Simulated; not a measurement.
# LiBH4: the cost of one run

Computed with an electronic-structure code (DFT PBE, scalar-relativistic, plane waves, PAW, unless a step's input says otherwise).

## (1) The system as given

It takes space group P6/mmm (No. 191, hexagonal). The conventional cell has a = 2.845 Å, b = 2.845 Å, c = 5.913 Å, α = 90.00°, β = 90.00°, γ = 120.00°. Around Li (site symmetry 6/mmm) lie 12 H at 2.24 Å. Around B (site symmetry 6/mmm) lie 12 H at 2.18 Å. H (site symmetry 3m) has 3 H at 1.64 Å and 3 B at 2.18 Å and 3 Li at 2.24 Å as nearest neighbours.

Structure file:

```
Li B H
1.0
     2.84452    0.00000    0.00000
    -1.42226    2.46343    0.00000
     0.00000    0.00000    5.91319
Li B H
1 1 4
Direct
  0.00000 0.00000 0.00000
  0.00000 0.00000 0.50000
  0.33333 0.66667 0.74327
  0.33333 0.66667 0.25673
  0.66667 0.33333 0.74327
  0.66667 0.33333 0.25673
```

Recipe of the guess: species swapped into a database cell of TiVB4 (P6/mmm, No. 191), with Li on the Ti sites, B on the V sites and H on the B sites. The dimensions are guesses.

## (2) The guess as it stands, on a coarse mesh

input.yaml reads:

```yaml
crystal:
  lattice:
    - [2.84452202, 0.0, 0.0]
    - [-1.42226101, 2.46342833, 0.0]
    - [0.0, 0.0, 5.91319399]
  atoms:
    - { symbol: Li, position: [0.0, 0.0, 0.0] }
    - { symbol: B, position: [0.0, 0.0, 0.5] }
    - { symbol: H, position: [0.33333333, 0.66666667, 0.74326992] }
    - { symbol: H, position: [0.33333333, 0.66666667, 0.25673008] }
    - { symbol: H, position: [0.66666667, 0.33333333, 0.74326992] }
    - { symbol: H, position: [0.66666667, 0.33333333, 0.25673008] }
basis:
  ecutwfc: 420
kpoints:
  mp_grid: { grid: [6, 6, 4] }
hamiltonian:
  xc: pbe
scf:
  occupations: { method: gaussian, width: 0.1 }
  lower_state_search: "off"
output:
  forces: true
  stress: true
  eigenvalues: true
```

Started as:

```console
dft run input.yaml --threads 1 --pin off --max-ram 2048MiB --backend cpu --events-out ev --progress --plain --runs-dir out
```

**Question.** How long does this run take on 1 thread of Arm Neoverse V1, shared host, and how much memory does it need?

About 1.2 s, with a peak of 0.26 GiB.
